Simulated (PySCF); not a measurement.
# tert-butyl ethyl ether (C6H14O): runs on many settings, part 2 of 3

PySCF 2.14.0. Atoms count from 0. Earlier steps stand in the parts before.

## 4. J couplings: B3LYP/MINI

Job settings and geometry (Å):

```
{"job": {"kind": "j", "xc": "B3LYP", "basis": "MINI", "scf": {"diis": false, "level_shift": 2.0, "max_cycle": 97}}, "charge": 0, "multiplicity": 1}
C      2.903521    -0.186505     0.241393
C      1.491517    -0.530252    -0.211217
O      0.605388     0.338854     0.458273
C     -0.791116     0.212999     0.198706
C     -1.423692     1.295406     1.079580
C     -1.129034     0.486995    -1.273700
C     -1.329400    -1.165250     0.607316
H      2.987410    -0.311164     1.317078
H      3.621216    -0.836100    -0.252074
H      3.128752     0.847587    -0.002980
H      1.414136    -0.405784    -1.300751
H      1.271412    -1.579278     0.033499
H     -1.029818     2.268332     0.799861
H     -1.172883     1.112640     2.120497
H     -2.503731     1.299538     0.966261
H     -0.781669    -0.319127    -1.916260
H     -2.205989     0.573887    -1.389853
H     -0.664861     1.417033    -1.593890
H     -0.977529    -1.941979    -0.067776
H     -1.007112    -1.404724     1.617816
H     -2.415438    -1.156166     0.578115
```

With the program's defaults for keys left out, this is: B3LYP/MINI indirect spin-spin coupling, non-relativistic, gas phase.

The log of the run:

```text
final grid: 153664 points
cycle   1  E = -309.4542109464  dE =  1.129e+00  |g| = 9.057e-01  |ddm| = 6.341e+00
cycle   2  E = -309.6574646404  dE = -2.033e-01  |g| = 4.248e-01  |ddm| = 7.559e-01
cycle   3  E = -309.7068526045  dE = -4.939e-02  |g| = 2.281e-01  |ddm| = 3.692e-01
cycle   4  E = -309.7218193407  dE = -1.497e-02  |g| = 1.387e-01  |ddm| = 2.015e-01
cycle   5  E = -309.7275456637  dE = -5.726e-03  |g| = 9.217e-02  |ddm| = 1.254e-01
cycle   6  E = -309.7301372193  dE = -2.592e-03  |g| = 6.461e-02  |ddm| = 8.599e-02
cycle   7  E = -309.7314367753  dE = -1.300e-03  |g| = 4.678e-02  |ddm| = 6.222e-02
cycle   8  E = -309.7321316763  dE = -6.949e-04  |g| = 3.465e-02  |ddm| = 4.636e-02
cycle   9  E = -309.7325204122  dE = -3.887e-04  |g| = 2.614e-02  |ddm| = 3.517e-02
cycle  10  E = -309.7327456927  dE = -2.253e-04  |g| = 2.002e-02  |ddm| = 2.704e-02
cycle  11  E = -309.7328801425  dE = -1.344e-04  |g| = 1.553e-02  |ddm| = 2.102e-02
cycle  12  E = -309.7329624235  dE = -8.228e-05  |g| = 1.220e-02  |ddm| = 1.650e-02
cycle  13  E = -309.7330138753  dE = -5.145e-05  |g| = 9.676e-03  |ddm| = 1.306e-02
cycle  14  E = -309.7330466483  dE = -3.277e-05  |g| = 7.742e-03  |ddm| = 1.042e-02
cycle  15  E = -309.7330678539  dE = -2.121e-05  |g| = 6.241e-03  |ddm| = 8.370e-03
cycle  16  E = -309.7330817584  dE = -1.390e-05  |g| = 5.062e-03  |ddm| = 6.763e-03
cycle  17  E = -309.7330909780  dE = -9.220e-06  |g| = 4.128e-03  |ddm| = 5.494e-03
cycle  18  E = -309.7330971487  dE = -6.171e-06  |g| = 3.381e-03  |ddm| = 4.483e-03
cycle  19  E = -309.7331013113  dE = -4.163e-06  |g| = 2.780e-03  |ddm| = 3.672e-03
cycle  20  E = -309.7331041378  dE = -2.826e-06  |g| = 2.293e-03  |ddm| = 3.018e-03
cycle  21  E = -309.7331060674  dE = -1.930e-06  |g| = 1.896e-03  |ddm| = 2.487e-03
cycle  22  E = -309.7331073908  dE = -1.323e-06  |g| = 1.571e-03  |ddm| = 2.054e-03
cycle  23  E = -309.7331083020  dE = -9.111e-07  |g| = 1.304e-03  |ddm| = 1.701e-03
cycle  24  E = -309.7331089312  dE = -6.293e-07  |g| = 1.084e-03  |ddm| = 1.410e-03
cycle  25  E = -309.7331093670  dE = -4.358e-07  |g| = 9.025e-04  |ddm| = 1.171e-03
cycle  26  E = -309.7331096695  dE = -3.025e-07  |g| = 7.521e-04  |ddm| = 9.740e-04
cycle  27  E = -309.7331098798  dE = -2.103e-07  |g| = 6.273e-04  |ddm| = 8.108e-04
cycle  28  E = -309.7331100263  dE = -1.465e-07  |g| = 5.237e-04  |ddm| = 6.756e-04
cycle  29  E = -309.7331101285  dE = -1.022e-07  |g| = 4.374e-04  |ddm| = 5.634e-04
cycle  30  E = -309.7331101998  dE = -7.135e-08  |g| = 3.656e-04  |ddm| = 4.702e-04
cycle  31  E = -309.7331102497  dE = -4.987e-08  |g| = 3.057e-04  |ddm| = 3.926e-04
cycle  32  E = -309.7331102846  dE = -3.489e-08  |g| = 2.557e-04  |ddm| = 3.280e-04
cycle  33  E = -309.7331103090  dE = -2.442e-08  |g| = 2.140e-04  |ddm| = 2.741e-04
cycle  34  E = -309.7331103261  dE = -1.711e-08  |g| = 1.791e-04  |ddm| = 2.292e-04
cycle  35  E = -309.7331103381  dE = -1.199e-08  |g| = 1.499e-04  |ddm| = 1.917e-04
cycle  36  E = -309.7331103465  dE = -8.408e-09  |g| = 1.256e-04  |ddm| = 1.604e-04
cycle  37  E = -309.7331103524  dE = -5.900e-09  |g| = 1.052e-04  |ddm| = 1.343e-04
cycle  38  E = -309.7331103566  dE = -4.141e-09  |g| = 8.812e-05  |ddm| = 1.124e-04
cycle  39  E = -309.7331103595  dE = -2.906e-09  |g| = 7.384e-05  |ddm| = 9.411e-05
cycle  40  E = -309.7331103615  dE = -2.043e-09  |g| = 6.188e-05  |ddm| = 7.882e-05
cycle  41  E = -309.7331103629  dE = -1.434e-09  |g| = 5.186e-05  |ddm| = 6.602e-05
cycle  42  E = -309.7331103639  dE = -1.005e-09  |g| = 4.347e-05  |ddm| = 5.531e-05
cycle  43  E = -309.7331103647  dE = -7.068e-10  |g| = 3.644e-05  |ddm| = 4.634e-05
cycle  44  E = -309.7331103652  dE = -5.006e-10  |g| = 3.055e-05  |ddm| = 3.883e-05
level shift removed, Fock matrix diagonalised once more
converged SCF energy = -309.7331103652

Indirect spin-spin couplings (Hz)
  i      j    bonds     total        FC       PSO       DSO        SD
  0 C    1 C    1     23.967    24.519    -0.765     0.213         -
  0 C    2 O    2     -7.347    -7.302    -0.024    -0.021         -
  0 C    3 C    3      2.846     2.923    -0.008    -0.069         -
  0 C    4 C    4     -0.244    -0.197     0.001    -0.048         -
  0 C    7 H    1     71.930    70.963     0.111     0.856         -
  0 C    8 H    1     70.887    69.964     0.094     0.828         -
  0 C    9 H    1     71.948    70.981     0.111     0.856         -
  0 C   10 H    2     -2.856    -2.679    -0.075    -0.102         -
  0 C   11 H    2     -2.850    -2.672    -0.075    -0.103         -
  0 C   14 H    5     -0.179     0.038     0.042    -0.259         -
  0 C   15 H    5     -0.159    -0.041     0.006    -0.124         -
  0 C   16 H    5     -0.220     0.008     0.047    -0.275         -
  0 C   18 H    5     -0.159    -0.041     0.006    -0.124         -
  0 C   20 H    5     -0.220     0.008     0.047    -0.275         -
  1 C    2 O    1     25.225    23.660     1.742    -0.177         -
  1 C    3 C    2     -1.374    -1.271    -0.110     0.008         -
  1 C    4 C    3      2.289     2.367     0.007    -0.085         -
  1 C    5 C    3      0.702     0.713    -0.030     0.019         -
  1 C    6 C    3      0.701     0.712    -0.030     0.019         -
  1 C    7 H    2     -3.947    -3.859    -0.034    -0.053         -
  1 C    8 H    2     -1.855    -1.811     0.021    -0.065         -
  1 C    9 H    2     -3.944    -3.856    -0.034    -0.053         -
  1 C   10 H    1     75.749    74.630    -0.166     1.285         -
  1 C   11 H    1     75.775    74.656    -0.165     1.285         -
  1 C   12 H    4     -0.391    -0.122    -0.001    -0.268         -
  1 C   13 H    4     -0.392    -0.123    -0.001    -0.268         -
  1 C   14 H    4      0.762     1.078     0.049    -0.365         -
  1 C   15 H    4      0.257    -0.002    -0.018     0.277         -
  1 C   18 H    4      0.257    -0.003    -0.018     0.278         -
  2 O    3 C    1     24.574    22.749     2.030    -0.206         -
  2 O    4 C    2     -8.419    -8.349    -0.038    -0.033         -
  2 O    5 C    2     -0.326    -0.455     0.145    -0.017         -
  2 O    6 C    2     -0.327    -0.456     0.145    -0.017         -
  2 O    7 H    3     -0.132     0.185    -0.239    -0.078         -
  2 O    8 H    3     -6.535    -6.632    -0.106     0.202         -
  2 O    9 H    3     -0.129     0.187    -0.239    -0.078         -
  2 O   10 H    2     -1.943    -1.575    -0.362    -0.006         -
  2 O   11 H    2     -1.942    -1.575    -0.362    -0.005         -
  2 O   12 H    3     -0.289     0.021    -0.202    -0.108         -
  2 O   13 H    3     -0.286     0.023    -0.202    -0.107         -
  2 O   14 H    3     -7.299    -7.376    -0.127     0.204         -
  2 O   15 H    3     -0.048    -0.095     0.048    -0.001         -
  2 O   16 H    3      0.066    -0.178     0.038     0.205         -
  2 O   17 H    3      0.202     0.229     0.059    -0.086         -
  2 O   18 H    3     -0.047    -0.094     0.049    -0.002         -
  2 O   19 H    3      0.203     0.230     0.059    -0.086         -
  2 O   20 H    3      0.064    -0.179     0.038     0.205         -
  3 C    4 C    1     25.597    26.230    -0.914     0.281         -
  3 C    5 C    1     22.579    23.321    -1.027     0.285         -
  3 C    6 C    1     22.593    23.336    -1.028     0.285         -
  3 C    7 H    4     -0.414    -0.203     0.002    -0.213         -
  3 C    8 H    4      0.461     0.707     0.042    -0.288         -
  3 C    9 H    4     -0.414    -0.203     0.002    -0.213         -
  3 C   10 H    3      0.378     0.359    -0.074     0.093         -
  3 C   11 H    3      0.378     0.359    -0.074     0.093         -
  3 C   12 H    2     -3.299    -3.390    -0.023     0.114         -
  3 C   13 H    2     -3.290    -3.379    -0.022     0.112         -
  3 C   14 H    2     -1.815    -1.923     0.010     0.099         -
  3 C   15 H    2     -2.865    -2.940    -0.041     0.116         -
  3 C   16 H    2     -2.262    -2.390     0.001     0.126         -
  3 C   17 H    2     -3.253    -3.350    -0.029     0.126         -
  3 C   18 H    2     -2.878    -2.953    -0.042     0.117         -
  3 C   19 H    2     -3.259    -3.356    -0.028     0.125         -
  3 C   20 H    2     -2.263    -2.390     0.002     0.125         -
  4 C    5 C    2      0.294     0.402    -0.125     0.018         -
  4 C    6 C    2      0.290     0.398    -0.125     0.017         -
  4 C   10 H    4     -0.432    -0.184     0.035    -0.283         -
  4 C   11 H    4     -0.432    -0.184     0.035    -0.284         -
  4 C   12 H    1     71.861    70.836     0.049     0.977         -
  4 C   13 H    1     71.881    70.856     0.049     0.976         -
  4 C   14 H    1     71.685    70.720    -0.011     0.975         -
  4 C   15 H    3      3.876     4.241     0.044    -0.410         -
  4 C   16 H    3      0.700     0.659    -0.050     0.091         -
  4 C   17 H    3      0.665     0.673    -0.041     0.034         -
  4 C   18 H    3      3.869     4.234     0.045    -0.410         -
  4 C   19 H    3      0.661     0.669    -0.041     0.033         -
  4 C   20 H    3      0.696     0.656    -0.050     0.090         -
  5 C    6 C    2      0.955     1.064    -0.128     0.019         -
  5 C    7 H    5     -0.157     0.044     0.040    -0.241         -
  5 C    8 H    5     -0.175    -0.032     0.035    -0.177         -
  5 C   10 H    4      0.668     0.378    -0.040     0.330         -
  5 C   12 H    3      0.891     0.870    -0.044     0.065         -
  5 C   13 H    3      3.983     4.356     0.046    -0.418         -
  5 C   14 H    3      0.416     0.408    -0.043     0.051         -
  5 C   15 H    1     72.266    71.187     0.079     1.000         -
  5 C   16 H    1     71.518    70.520     0.020     0.978         -
  5 C   17 H    1     71.930    70.873     0.067     0.990         -
  5 C   18 H    3      1.069     1.016    -0.043     0.097         -
  5 C   19 H    3      3.802     4.166     0.046    -0.410         -
  5 C   20 H    3      0.182     0.194    -0.042     0.030         -
  6 C    8 H    5     -0.175    -0.032     0.035    -0.177         -
  6 C    9 H    5     -0.156     0.045     0.040    -0.241         -
  6 C   11 H    4      0.668     0.379    -0.040     0.330         -
  6 C   12 H    3      3.969     4.342     0.045    -0.418         -
  6 C   13 H    3      0.885     0.866    -0.044     0.063         -
  6 C   14 H    3      0.410     0.402    -0.042     0.050         -
  6 C   15 H    3      1.065     1.012    -0.043     0.096         -
  6 C   16 H    3      0.183     0.194    -0.042     0.031         -
  6 C   17 H    3      3.796     4.160     0.046    -0.410         -
  6 C   18 H    1     72.239    71.159     0.079     1.001         -
  6 C   19 H    1     71.908    70.850     0.068     0.991         -
  6 C   20 H    1     71.518    70.519     0.021     0.978         -
  7 H    8 H    2     -8.974    -7.450     0.695    -2.219         -
  7 H    9 H    2     -8.749    -7.390     0.671    -2.030         -
  7 H   10 H    3      5.366     7.368     0.520    -2.523         -
  7 H   11 H    3      1.683     1.847     0.004    -0.169         -
  7 H   12 H    6     -0.333    -0.002     0.024    -0.355         -
  7 H   14 H    6     -0.671     0.013     0.158    -0.842         -
  7 H   15 H    6     -0.694    -0.004     0.192    -0.882         -
  7 H   16 H    6     -0.787     0.060     0.226    -1.073         -
  7 H   17 H    6     -0.649    -0.002     0.150    -0.797         -
  7 H   18 H    6     -0.314     0.003     0.069    -0.386         -
  7 H   19 H    6      0.189     0.001    -0.096     0.284         -
  7 H   20 H    6     -0.692     0.002     0.171    -0.865         -
  8 H    9 H    2     -8.975    -7.452     0.695    -2.218         -
  8 H   10 H    3      0.488     0.655     0.007    -0.174         -
  8 H   11 H    3      0.494     0.660     0.007    -0.173         -
  8 H   12 H    6     -0.657     0.010     0.152    -0.820         -
  8 H   13 H    6     -0.657     0.010     0.152    -0.820         -
  8 H   14 H    6     -0.651     0.143     0.214    -1.008         -
  8 H   15 H    6     -0.229     0.023     0.083    -0.334         -
  8 H   16 H    6     -0.651     0.103     0.207    -0.960         -
  8 H   17 H    6     -0.441     0.020     0.115    -0.576         -
  8 H   18 H    6     -0.228     0.023     0.082    -0.334         -
  8 H   19 H    6     -0.441     0.020     0.115    -0.576         -
  8 H   20 H    6     -0.651     0.103     0.207    -0.960         -
  9 H   10 H    3      1.693     1.855     0.003    -0.165         -
  9 H   11 H    3      5.371     7.374     0.520    -2.522         -
  9 H   13 H    6     -0.333    -0.002     0.024    -0.355         -
  9 H   14 H    6     -0.670     0.013     0.158    -0.841         -
  9 H   15 H    6     -0.314     0.003     0.069    -0.386         -
  9 H   16 H    6     -0.692     0.002     0.171    -0.865         -
  9 H   17 H    6      0.189     0.001    -0.096     0.284         -
  9 H   18 H    6     -0.694    -0.004     0.192    -0.882         -
  9 H   19 H    6     -0.649    -0.002     0.150    -0.797         -
  9 H   20 H    6     -0.787     0.060     0.226    -1.073         -
 10 H   11 H    2     -6.372    -5.585     0.354    -1.141         -
 10 H   12 H    5     -0.578     0.003     0.086    -0.666         -
 10 H   13 H    5     -1.096    -0.003     0.248    -1.341         -
 10 H   14 H    5     -1.000    -0.090     0.256    -1.165         -
 10 H   15 H    5      1.348    -0.736    -0.563     2.647         -
 10 H   16 H    5     -0.741    -0.057     0.180    -0.864         -
 10 H   17 H    5      0.821    -0.065    -0.306     1.192         -
 10 H   18 H    5      0.470     0.010    -0.166     0.626         -
 10 H   19 H    5     -0.856     0.006     0.213    -1.076         -
 10 H   20 H    5     -0.890    -0.056     0.234    -1.069         -
 11 H   12 H    5     -1.096    -0.003     0.248    -1.341         -
 11 H   13 H    5     -0.581     0.003     0.087    -0.671         -
 11 H   14 H    5     -1.000    -0.090     0.256    -1.166         -
 11 H   15 H    5      0.469     0.010    -0.166     0.626         -
 11 H   16 H    5     -0.889    -0.055     0.234    -1.068         -
 11 H   17 H    5     -0.856     0.006     0.213    -1.074         -
 11 H   18 H    5      1.351    -0.739    -0.564     2.653         -
 11 H   19 H    5      0.820    -0.065    -0.306     1.190         -
 11 H   20 H    5     -0.741    -0.058     0.180    -0.863         -
 12 H   13 H    2     -8.748    -7.602     0.590    -1.736         -
 12 H   14 H    2     -8.724    -7.438     0.591    -1.878         -
 12 H   15 H    4     -1.325    -0.176     0.307    -1.456         -
 12 H   16 H    4     -0.290    -0.075     0.013    -0.228         -
 12 H   17 H    4      0.811    -0.240    -0.347     1.399         -
 12 H   19 H    4     -1.329    -0.207     0.313    -1.434         -
 12 H   20 H    4     -1.165    -0.055     0.318    -1.429         -
 13 H   14 H    2     -8.723    -7.436     0.592    -1.879         -
 13 H   16 H    4     -1.163    -0.053     0.318    -1.428         -
 13 H   17 H    4     -1.328    -0.207     0.313    -1.434         -
 13 H   18 H    4     -1.328    -0.178     0.308    -1.457         -
 13 H   19 H    4      0.805    -0.236    -0.345     1.386         -
 13 H   20 H    4     -0.291    -0.074     0.013    -0.230         -
 14 H   15 H    4     -1.173    -0.122     0.282    -1.332         -
 14 H   16 H    4      0.892    -0.260    -0.379     1.531         -
 14 H   17 H    4     -0.486    -0.056     0.080    -0.509         -
 14 H   18 H    4     -1.175    -0.124     0.282    -1.332         -
 14 H   19 H    4     -0.489    -0.056     0.081    -0.514         -
 14 H   20 H    4      0.888    -0.256    -0.377     1.521         -
 15 H   16 H    2     -9.018    -7.856     0.558    -1.720         -
 15 H   17 H    2     -8.410    -7.264     0.560    -1.706         -
 15 H   18 H    4      0.960    -0.322    -0.437     1.719         -
 15 H   19 H    4     -1.226    -0.161     0.284    -1.349         -
 15 H   20 H    4     -0.371    -0.064     0.035    -0.343         -
 16 H   17 H    2     -8.901    -7.670     0.570    -1.801         -
 16 H   18 H    4     -0.372    -0.064     0.035    -0.343         -
 16 H   19 H    4     -1.287    -0.150     0.325    -1.462         -
 16 H   20 H    4      0.760    -0.122    -0.316     1.198         -
 17 H   18 H    4     -1.224    -0.160     0.283    -1.348         -
 17 H   20 H    4     -1.287    -0.149     0.325    -1.462         -
 18 H   19 H    2     -8.410    -7.262     0.561    -1.709         -
 18 H   20 H    2     -9.018    -7.855     0.559    -1.722         -
 19 H   20 H    2     -8.901    -7.669     0.571    -1.804         -
```

Run time: 14 s. Hardware: 1 thread of Intel Xeon Platinum 8488C, shared host; peak memory 0.57 GiB.

A normal end doesn't make this result sound: the basis MINI is minimal. Its HOMO lies at -7.57 eV, against -7.17 eV in step 2 (PBE0/pcSseg-1), a different level, so the two don't compare directly.

(Continued in part 3 of 3.)
